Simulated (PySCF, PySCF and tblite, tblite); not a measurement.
# C₆H₁₀FN: a scan of pyramidal angle, part 2 of 4

PySCF and tblite. Atoms count from 0. Earlier steps stand in the parts before.

## (9) Shieldings, coordinate held at -38: PBE0/pcSseg-1

Job settings and geometry (Å):

```
{"job": {"kind": "nmr", "xc": "PBE0", "basis": "pcSseg-1", "every": 1, "pop": false}, "charge": 0, "multiplicity": 1}
C      1.835320     0.986387    -0.541479
C      1.273895    -0.218866     0.140487
C      1.820133    -1.414539    -0.004853
F      1.331509    -2.519150     0.598775
C      0.033674     0.006373     0.965281
N     -1.023068     0.418710     0.090863
C     -2.413642     0.594079     0.284428
C     -1.866583    -0.310638    -0.780618
H      2.590711     0.714546    -1.273198
H      2.282155     1.655339     0.193510
H      1.026307     1.522852    -1.031873
H      2.696627    -1.639666    -0.594412
H      0.200689     0.827265     1.670708
H     -0.201559    -0.906547     1.543054
H     -2.908958     0.119851     1.129918
H     -2.808645     1.567658     0.022953
H     -1.866404     0.006038    -1.815633
H     -1.996967    -1.381827    -0.637036
```

The program printed:

```text
coarse grid: 14864 points
cycle   1  E = -388.5805046558  dE =  1.162e+00  |g| = 4.964e-01  |ddm| = 3.754e+00
cycle   2  E = -388.5548845000  dE =  2.562e-02  |g| = 6.342e-01  |ddm| = 9.263e-01
cycle   3  E = -388.6302829565  dE = -7.540e-02  |g| = 9.231e-02  |ddm| = 5.423e-01
cycle   4  E = -388.6318618721  dE = -1.579e-03  |g| = 4.268e-02  |ddm| = 1.047e-01
cycle   5  E = -388.6322375397  dE = -3.757e-04  |g| = 1.154e-02  |ddm| = 4.166e-02
cycle   6  E = -388.6322616972  dE = -2.416e-05  |g| = 3.919e-03  |ddm| = 1.358e-02
cycle   7  E = -388.6322649951  dE = -3.298e-06  |g| = 5.994e-04  |ddm| = 3.510e-03
final grid: 143568 points
cycle   8  E = -388.6856967056  dE = -4.492e-05  |g| = 8.638e-03  |ddm| = 3.175e-02
cycle   9  E = -388.6856890921  dE =  7.613e-06  |g| = 1.061e-02  |ddm| = 1.745e-02
cycle  10  E = -388.6857149174  dE = -2.583e-05  |g| = 1.934e-03  |ddm| = 1.037e-02
cycle  11  E = -388.6857156504  dE = -7.330e-07  |g| = 2.596e-04  |ddm| = 1.787e-03
cycle  12  E = -388.6857156618  dE = -1.138e-08  |g| = 1.477e-04  |ddm| = 2.955e-04
cycle  13  E = -388.6857156665  dE = -4.685e-09  |g| = 2.049e-05  |ddm| = 1.225e-04
cycle  14  E = -388.6857156666  dE = -8.151e-11  |g| = 8.379e-06  |ddm| = 2.315e-05
converged SCF energy = -388.6857156666

GIAO shielding tensors (ppm)
atom      isotropic    diamagn.    paramagn.     s11        s22        s33       span
  0 C      170.657     245.452     -74.794    156.516    166.950    188.506     31.990
  1 C       60.962     263.781    -202.820    -43.265     72.160    153.990    197.255
  2 C       33.031     246.238    -213.207    -53.304     70.636     81.761    135.066
  3 F      306.711     475.642    -168.932    215.808    300.654    403.670    187.863
  4 C      136.908     245.448    -108.540    114.172    127.978    168.575     54.403
  5 N      236.040     324.919     -88.879    137.625    264.720    305.775    168.150
  6 C      162.400     253.791     -91.391    118.557    167.750    200.893     82.335
  7 C      164.113     251.255     -87.142    117.111    168.190    207.037     89.926
  8 H       30.279      29.735       0.544     26.165     28.506     36.167     10.002
  9 H       30.049      28.362       1.687     25.949     27.216     36.981     11.032
 10 H       29.027      30.605      -1.578     23.564     30.339     33.177      9.613
 11 H       24.864      30.183      -5.318     21.667     25.005     27.921      6.253
 12 H       28.291      31.004      -2.713     23.845     26.895     34.132     10.287
 13 H       28.129      31.828      -3.700     23.235     27.396     33.755     10.519
 14 H       30.089      30.486      -0.397     24.484     27.784     37.999     13.515
 15 H       29.883      30.328      -0.446     22.851     26.814     39.983     17.132
 16 H       30.122      31.070      -0.948     23.654     26.790     39.921     16.267
 17 H       30.355      31.089      -0.734     25.669     27.439     37.956     12.287
```

It took 22 s on 1 thread of Arm Neoverse V2, shared host; peak memory 0.86 GiB.

In short: HOMO -6.27 eV, LUMO 0.63 eV; dipole 0.90 D.

## (10) Shieldings, coordinate held at 48.5: PBE0/pcSseg-1

Job settings and geometry (Å):

```
{"job": {"kind": "nmr", "xc": "PBE0", "basis": "pcSseg-1", "every": 1, "pop": false}, "charge": 0, "multiplicity": 1}
C      1.605544     1.312868    -0.092133
C      1.036009    -0.055080     0.128280
C      1.462544    -1.085600    -0.584869
F      1.019681    -2.345318    -0.385906
C     -0.010521    -0.194250     1.208588
N     -1.399879     0.000970     0.816637
C     -1.726657     0.583605    -0.463480
C     -1.954982    -0.850069    -0.207967
H      2.159806     1.366909    -1.026009
H      2.282744     1.558646     0.726386
H      0.816092     2.061855    -0.098011
H      2.202161    -1.047345    -1.371418
H      0.195561     0.547079     1.988353
H      0.050877    -1.190296     1.657196
H     -2.564837     1.267745    -0.449109
H     -0.935757     0.856926    -1.151732
H     -1.315302    -1.570606    -0.700976
H     -2.956515    -1.206675    -0.010128
```

The program printed:

```text
coarse grid: 14864 points
cycle   1  E = -388.5850262317  dE =  1.122e+00  |g| = 4.899e-01  |ddm| = 3.745e+00
cycle   2  E = -388.5662794567  dE =  1.875e-02  |g| = 6.057e-01  |ddm| = 8.950e-01
cycle   3  E = -388.6332276784  dE = -6.695e-02  |g| = 9.158e-02  |ddm| = 5.053e-01
cycle   4  E = -388.6347710709  dE = -1.543e-03  |g| = 3.784e-02  |ddm| = 9.589e-02
cycle   5  E = -388.6350759125  dE = -3.048e-04  |g| = 1.134e-02  |ddm| = 3.871e-02
cycle   6  E = -388.6350993378  dE = -2.343e-05  |g| = 4.144e-03  |ddm| = 1.328e-02
cycle   7  E = -388.6351030135  dE = -3.676e-06  |g| = 6.252e-04  |ddm| = 3.856e-03
final grid: 143568 points
cycle   8  E = -388.6894575734  dE = -6.228e-05  |g| = 8.860e-03  |ddm| = 4.236e-02
cycle   9  E = -388.6894515837  dE =  5.990e-06  |g| = 1.055e-02  |ddm| = 1.668e-02
cycle  10  E = -388.6894766102  dE = -2.503e-05  |g| = 1.870e-03  |ddm| = 9.576e-03
cycle  11  E = -388.6894772500  dE = -6.398e-07  |g| = 3.205e-04  |ddm| = 1.873e-03
cycle  12  E = -388.6894772689  dE = -1.887e-08  |g| = 1.467e-04  |ddm| = 3.475e-04
cycle  13  E = -388.6894772734  dE = -4.526e-09  |g| = 3.528e-05  |ddm| = 1.384e-04
cycle  14  E = -388.6894772737  dE = -2.591e-10  |g| = 7.445e-06  |ddm| = 3.364e-05
converged SCF energy = -388.6894772737

GIAO shielding tensors (ppm)
atom      isotropic    diamagn.    paramagn.     s11        s22        s33       span
  0 C      167.132     245.933     -78.801    155.694    157.703    188.000     32.307
  1 C       68.040     266.084    -198.045    -37.445     79.916    161.647    199.092
  2 C       30.392     247.585    -217.192    -65.217     70.115     86.279    151.495
  3 F      300.681     475.761    -175.081    205.925    295.588    400.529    194.604
  4 C      134.691     242.675    -107.985    103.687    133.070    167.315     63.628
  5 N      247.227     319.848     -72.620    154.766    275.586    311.329    156.563
  6 C      163.632     253.127     -89.495    122.340    169.373    199.184     76.843
  7 C      163.695     255.384     -91.689    120.776    169.921    200.387     79.610
  8 H       30.256      29.903       0.352     26.241     28.250     36.275     10.034
  9 H       29.881      28.276       1.606     25.488     27.142     37.015     11.527
 10 H       30.069      30.698      -0.629     25.254     30.614     34.339      9.084
 11 H       24.801      30.650      -5.849     21.695     24.695     28.012      6.317
 12 H       28.248      30.432      -2.184     22.973     27.466     34.305     11.332
 13 H       27.452      30.632      -3.181     23.612     26.052     32.691      9.079
 14 H       30.415      29.875       0.540     23.822     26.240     41.184     17.363
 15 H       30.607      33.180      -2.572     24.835     30.595     36.392     11.557
 16 H       30.509      33.023      -2.514     23.952     30.152     37.422     13.471
 17 H       30.344      29.946       0.399     23.716     26.311     41.006     17.291
```

Wall time 23 s (1 thread of Arm Neoverse V2, shared host); peak memory 0.86 GiB.

Key values: HOMO -6.62 eV, LUMO 0.31 eV; dipole 2.08 D.

## (11) Shieldings, coordinate held at 18.7: PBE0/pcSseg-1

Job settings and geometry (Å):

```
{"job": {"kind": "nmr", "xc": "PBE0", "basis": "pcSseg-1", "every": 1, "pop": false}, "charge": 0, "multiplicity": 1}
C      1.476894     1.063796    -0.476803
C      1.247183    -0.269195     0.161424
C      2.045439    -1.290549    -0.101082
F      1.875004    -2.508540     0.455394
C      0.043588    -0.395463     1.082216
N     -1.202186    -0.102006     0.475609
C     -2.052321     0.917534     0.023755
C     -2.058345    -0.460704    -0.575884
H      2.371300     1.054126    -1.094387
H      1.582619     1.829418     0.290575
H      0.626471     1.335428    -1.099904
H      2.903579    -1.272496    -0.758045
H      0.166499     0.294204     1.925090
H     -0.000663    -1.417708     1.472900
H     -2.858522     1.218888     0.687523
H     -1.666399     1.736181    -0.586234
H     -1.661679    -0.575473    -1.585937
H     -2.871795    -1.143612    -0.347885
```

The program printed:

```text
coarse grid: 14864 points
cycle   1  E = -388.5673697017  dE =  1.193e+00  |g| = 4.925e-01  |ddm| = 3.767e+00
cycle   2  E = -388.5429807813  dE =  2.439e-02  |g| = 6.308e-01  |ddm| = 9.446e-01
cycle   3  E = -388.6164842358  dE = -7.350e-02  |g| = 8.700e-02  |ddm| = 5.618e-01
cycle   4  E = -388.6178965447  dE = -1.412e-03  |g| = 3.816e-02  |ddm| = 1.042e-01
cycle   5  E = -388.6181980937  dE = -3.015e-04  |g| = 1.154e-02  |ddm| = 3.866e-02
cycle   6  E = -388.6182228800  dE = -2.479e-05  |g| = 3.815e-03  |ddm| = 1.327e-02
cycle   7  E = -388.6182259810  dE = -3.101e-06  |g| = 6.569e-04  |ddm| = 3.629e-03
final grid: 143568 points
cycle   8  E = -388.6717591242  dE = -5.227e-05  |g| = 8.935e-03  |ddm| = 3.700e-02
cycle   9  E = -388.6717508696  dE =  8.255e-06  |g| = 1.101e-02  |ddm| = 1.876e-02
cycle  10  E = -388.6717785947  dE = -2.773e-05  |g| = 1.918e-03  |ddm| = 1.100e-02
cycle  11  E = -388.6717793113  dE = -7.167e-07  |g| = 2.702e-04  |ddm| = 1.786e-03
cycle  12  E = -388.6717793235  dE = -1.221e-08  |g| = 1.560e-04  |ddm| = 3.313e-04
cycle  13  E = -388.6717793289  dE = -5.406e-09  |g| = 2.364e-05  |ddm| = 1.358e-04
cycle  14  E = -388.6717793290  dE = -1.133e-10  |g| = 9.069e-06  |ddm| = 3.060e-05
converged SCF energy = -388.6717793290

GIAO shielding tensors (ppm)
atom      isotropic    diamagn.    paramagn.     s11        s22        s33       span
  0 C      169.267     246.537     -77.270    157.546    164.480    185.774     28.228
  1 C       60.579     264.757    -204.178    -43.025     74.938    149.825    192.851
  2 C       34.271     246.754    -212.483    -50.419     70.714     82.518    132.936
  3 F      306.920     474.306    -167.385    218.839    300.485    401.438    182.599
  4 C      141.053     242.242    -101.189    114.682    141.374    167.103     52.421
  5 N      247.107     326.851     -79.744    148.581    243.638    349.102    200.521
  6 C      162.192     252.174     -89.982    116.707    163.539    206.331     89.624
  7 C      165.819     251.451     -85.633    124.405    164.477    208.573     84.168
  8 H       30.298      30.100       0.198     26.177     28.438     36.279     10.102
  9 H       30.229      29.581       0.648     26.611     27.757     36.318      9.707
 10 H       30.450      31.653      -1.202     25.375     31.070     34.906      9.531
 11 H       24.981      30.293      -5.312     21.781     25.074     28.087      6.306
 12 H       27.897      29.853      -1.956     22.984     27.263     33.443     10.458
 13 H       26.612      30.401      -3.789     20.919     26.506     32.409     11.490
 14 H       29.578      29.042       0.536     22.597     26.399     39.738     17.141
 15 H       29.635      31.499      -1.864     22.908     28.717     37.282     14.374
 16 H       29.741      31.646      -1.905     23.602     28.301     37.319     13.717
 17 H       29.770      29.194       0.576     23.040     26.264     40.005     16.965
```

It took 21 s on 1 thread of Arm Neoverse V2, shared host; peak memory 0.86 GiB.

Key values: HOMO -5.89 eV, LUMO 0.68 eV; dipole 1.82 D.

## (12) Shieldings, coordinate held at -18.9: PBE0/pcSseg-1

Job settings and geometry (Å):

```
{"job": {"kind": "nmr", "xc": "PBE0", "basis": "pcSseg-1", "every": 1, "pop": false}, "charge": 0, "multiplicity": 1}
C      1.666463     1.006455    -0.537039
C      1.298210    -0.264850     0.157582
C      2.016825    -1.364718     0.007432
F      1.713011    -2.525470     0.626139
C      0.048415    -0.221178     1.008022
N     -1.066873     0.131740     0.205777
C     -2.301626     0.794214     0.177897
C     -1.990787    -0.368923    -0.722747
H      2.427848     0.840684    -1.293770
H      2.042025     1.729838     0.186336
H      0.778443     1.429195    -1.000952
H      2.907709    -1.460321    -0.596323
H      0.159436     0.557075     1.770816
H     -0.079000    -1.190080     1.522503
H     -3.023769     0.635533     0.980443
H     -2.321609     1.801766    -0.231121
H     -1.788918    -0.195629    -1.776803
H     -2.499385    -1.313758    -0.525519
```

The program printed:

```text
coarse grid: 14864 points
cycle   1  E = -388.5669717660  dE =  1.197e+00  |g| = 4.938e-01  |ddm| = 3.765e+00
cycle   2  E = -388.5389342814  dE =  2.804e-02  |g| = 6.421e-01  |ddm| = 9.312e-01
cycle   3  E = -388.6163324951  dE = -7.740e-02  |g| = 8.762e-02  |ddm| = 5.598e-01
cycle   4  E = -388.6177530584  dE = -1.421e-03  |g| = 4.205e-02  |ddm| = 1.061e-01
cycle   5  E = -388.6181181070  dE = -3.650e-04  |g| = 1.131e-02  |ddm| = 4.091e-02
cycle   6  E = -388.6181417217  dE = -2.361e-05  |g| = 3.705e-03  |ddm| = 1.298e-02
cycle   7  E = -388.6181446297  dE = -2.908e-06  |g| = 6.094e-04  |ddm| = 3.356e-03
final grid: 143568 points
cycle   8  E = -388.6721250405  dE = -4.448e-05  |g| = 8.729e-03  |ddm| = 2.844e-02
cycle   9  E = -388.6721162783  dE =  8.762e-06  |g| = 1.100e-02  |ddm| = 1.829e-02
cycle  10  E = -388.6721435090  dE = -2.723e-05  |g| = 1.937e-03  |ddm| = 1.094e-02
cycle  11  E = -388.6721442423  dE = -7.334e-07  |g| = 2.733e-04  |ddm| = 1.783e-03
cycle  12  E = -388.6721442552  dE = -1.285e-08  |g| = 1.513e-04  |ddm| = 3.108e-04
cycle  13  E = -388.6721442601  dE = -4.894e-09  |g| = 2.074e-05  |ddm| = 1.241e-04
cycle  14  E = -388.6721442601  dE = -8.572e-11  |g| = 8.437e-06  |ddm| = 2.437e-05
converged SCF energy = -388.6721442601

GIAO shielding tensors (ppm)
atom      isotropic    diamagn.    paramagn.     s11        s22        s33       span
  0 C      171.469     245.889     -74.421    158.128    167.631    188.647     30.519
  1 C       60.215     263.940    -203.724    -43.270     73.621    150.295    193.566
  2 C       33.809     246.049    -212.240    -51.258     70.688     81.997    133.255
  3 F      307.526     474.811    -167.285    214.919    300.839    406.821    191.901
  4 C      141.032     243.439    -102.407    115.647    138.417    169.032     53.384
  5 N      246.040     329.455     -83.415    150.066    238.082    349.970    199.904
  6 C      162.400     251.663     -89.264    118.623    163.935    204.642     86.019
  7 C      164.304     249.901     -85.597    120.681    164.297    207.932     87.251
  8 H       30.368      29.992       0.375     26.259     28.556     36.287     10.028
  9 H       30.180      28.766       1.414     26.228     27.188     37.123     10.895
 10 H       29.624      31.227      -1.603     24.287     30.893     33.691      9.404
 11 H       24.883      30.015      -5.132     21.572     24.999     28.079      6.507
 12 H       28.185      30.493      -2.308     23.362     27.395     33.799     10.437
 13 H       27.099      30.740      -3.641     21.589     26.416     33.292     11.703
 14 H       29.592      29.378       0.214     23.419     26.837     38.520     15.102
 15 H       29.613      30.615      -1.002     22.445     27.486     38.907     16.461
 16 H       29.767      31.045      -1.277     22.991     27.524     38.788     15.797
 17 H       29.851      29.697       0.154     24.181     26.674     38.697     14.515
```

Run time: 24 s. Hardware: 1 thread of Arm Neoverse V2, shared host; peak memory 0.87 GiB.

This run: HOMO -5.91 eV, LUMO 0.68 eV; dipole 1.40 D.

## (13) Shieldings, coordinate held at -49.5: PBE0/pcSseg-1

Job settings and geometry (Å):

```
{"job": {"kind": "nmr", "xc": "PBE0", "basis": "pcSseg-1", "every": 1, "pop": false}, "charge": 0, "multiplicity": 1}
C      1.904645     0.970638    -0.534590
C      1.238234    -0.195685     0.118824
C      1.711424    -1.424271    -0.007429
F      1.122334    -2.494849     0.570016
C     -0.018130     0.107071     0.890278
N     -1.012325     0.659180    -0.010729
C     -2.398683     0.498237     0.340467
C     -1.804960    -0.273082    -0.771764
H      2.723700     0.652595    -1.173206
H      2.290557     1.650463     0.224045
H      1.168084     1.513774    -1.122841
H      2.596058    -1.707554    -0.557632
H      0.192665     0.870685     1.647493
H     -0.375435    -0.801768     1.399072
H     -2.648197    -0.032490     1.253648
H     -3.030437     1.348516     0.124567
H     -2.008977     0.016705    -1.792968
H     -1.638355    -1.335355    -0.627052
```

The program printed:

```text
coarse grid: 14864 points
cycle   1  E = -388.5901836397  dE =  1.127e+00  |g| = 4.933e-01  |ddm| = 3.747e+00
cycle   2  E = -388.5684779369  dE =  2.171e-02  |g| = 6.166e-01  |ddm| = 8.902e-01
cycle   3  E = -388.6390597833  dE = -7.058e-02  |g| = 9.403e-02  |ddm| = 5.144e-01
cycle   4  E = -388.6406908269  dE = -1.631e-03  |g| = 4.267e-02  |ddm| = 1.022e-01
cycle   5  E = -388.6410710049  dE = -3.802e-04  |g| = 1.149e-02  |ddm| = 4.179e-02
cycle   6  E = -388.6410947762  dE = -2.377e-05  |g| = 3.988e-03  |ddm| = 1.364e-02
cycle   7  E = -388.6410981898  dE = -3.414e-06  |g| = 5.770e-04  |ddm| = 3.529e-03
final grid: 143568 points
cycle   8  E = -388.6948652800  dE = -5.396e-05  |g| = 8.704e-03  |ddm| = 3.629e-02
cycle   9  E = -388.6948582459  dE =  7.034e-06  |g| = 1.056e-02  |ddm| = 1.692e-02
cycle  10  E = -388.6948838105  dE = -2.556e-05  |g| = 1.925e-03  |ddm| = 9.930e-03
cycle  11  E = -388.6948845293  dE = -7.187e-07  |g| = 2.849e-04  |ddm| = 1.802e-03
cycle  12  E = -388.6948845439  dE = -1.467e-08  |g| = 1.477e-04  |ddm| = 3.158e-04
cycle  13  E = -388.6948845484  dE = -4.469e-09  |g| = 2.593e-05  |ddm| = 1.268e-04
cycle  14  E = -388.6948845485  dE = -1.281e-10  |g| = 8.594e-06  |ddm| = 2.640e-05
converged SCF energy = -388.6948845485

GIAO shielding tensors (ppm)
atom      isotropic    diamagn.    paramagn.     s11        s22        s33       span
  0 C      170.200     245.140     -74.941    156.208    166.797    187.593     31.385
  1 C       60.547     264.003    -203.457    -44.218     70.475    155.382    199.600
  2 C       33.581     246.365    -212.784    -51.915     70.724     81.936    133.851
  3 F      308.442     476.007    -167.565    219.409    304.114    401.803    182.394
  4 C      128.196     247.424    -119.227     98.076    117.763    168.750     70.674
  5 N      236.798     320.065     -83.267    145.938    264.707    299.749    153.811
  6 C      158.556     255.702     -97.146    109.402    170.921    195.346     85.944
  7 C      160.925     252.613     -91.688    108.732    172.144    201.899     93.167
  8 H       30.269      29.540       0.730     26.114     28.504     36.189     10.075
  9 H       30.041      28.337       1.704     25.865     27.416     36.841     10.976
 10 H       28.942      30.158      -1.216     23.549     30.073     33.203      9.654
 11 H       24.904      30.314      -5.410     21.691     25.156     27.864      6.173
 12 H       28.334      31.326      -2.992     23.979     26.844     34.179     10.200
 13 H       29.211      33.208      -3.997     24.505     28.821     34.307      9.802
 14 H       30.500      31.478      -0.978     24.972     28.992     37.537     12.565
 15 H       30.023      30.260      -0.237     23.399     26.380     40.288     16.889
 16 H       30.325      31.033      -0.708     24.327     26.249     40.399     16.071
 17 H       30.740      32.193      -1.453     26.068     28.794     37.360     11.293
```

It took 24 s on 1 thread of Arm Neoverse V2, shared host; peak memory 0.87 GiB.

This run: HOMO -6.77 eV, LUMO 0.61 eV; dipole 0.47 D.

(Continued in part 3 of 4.)
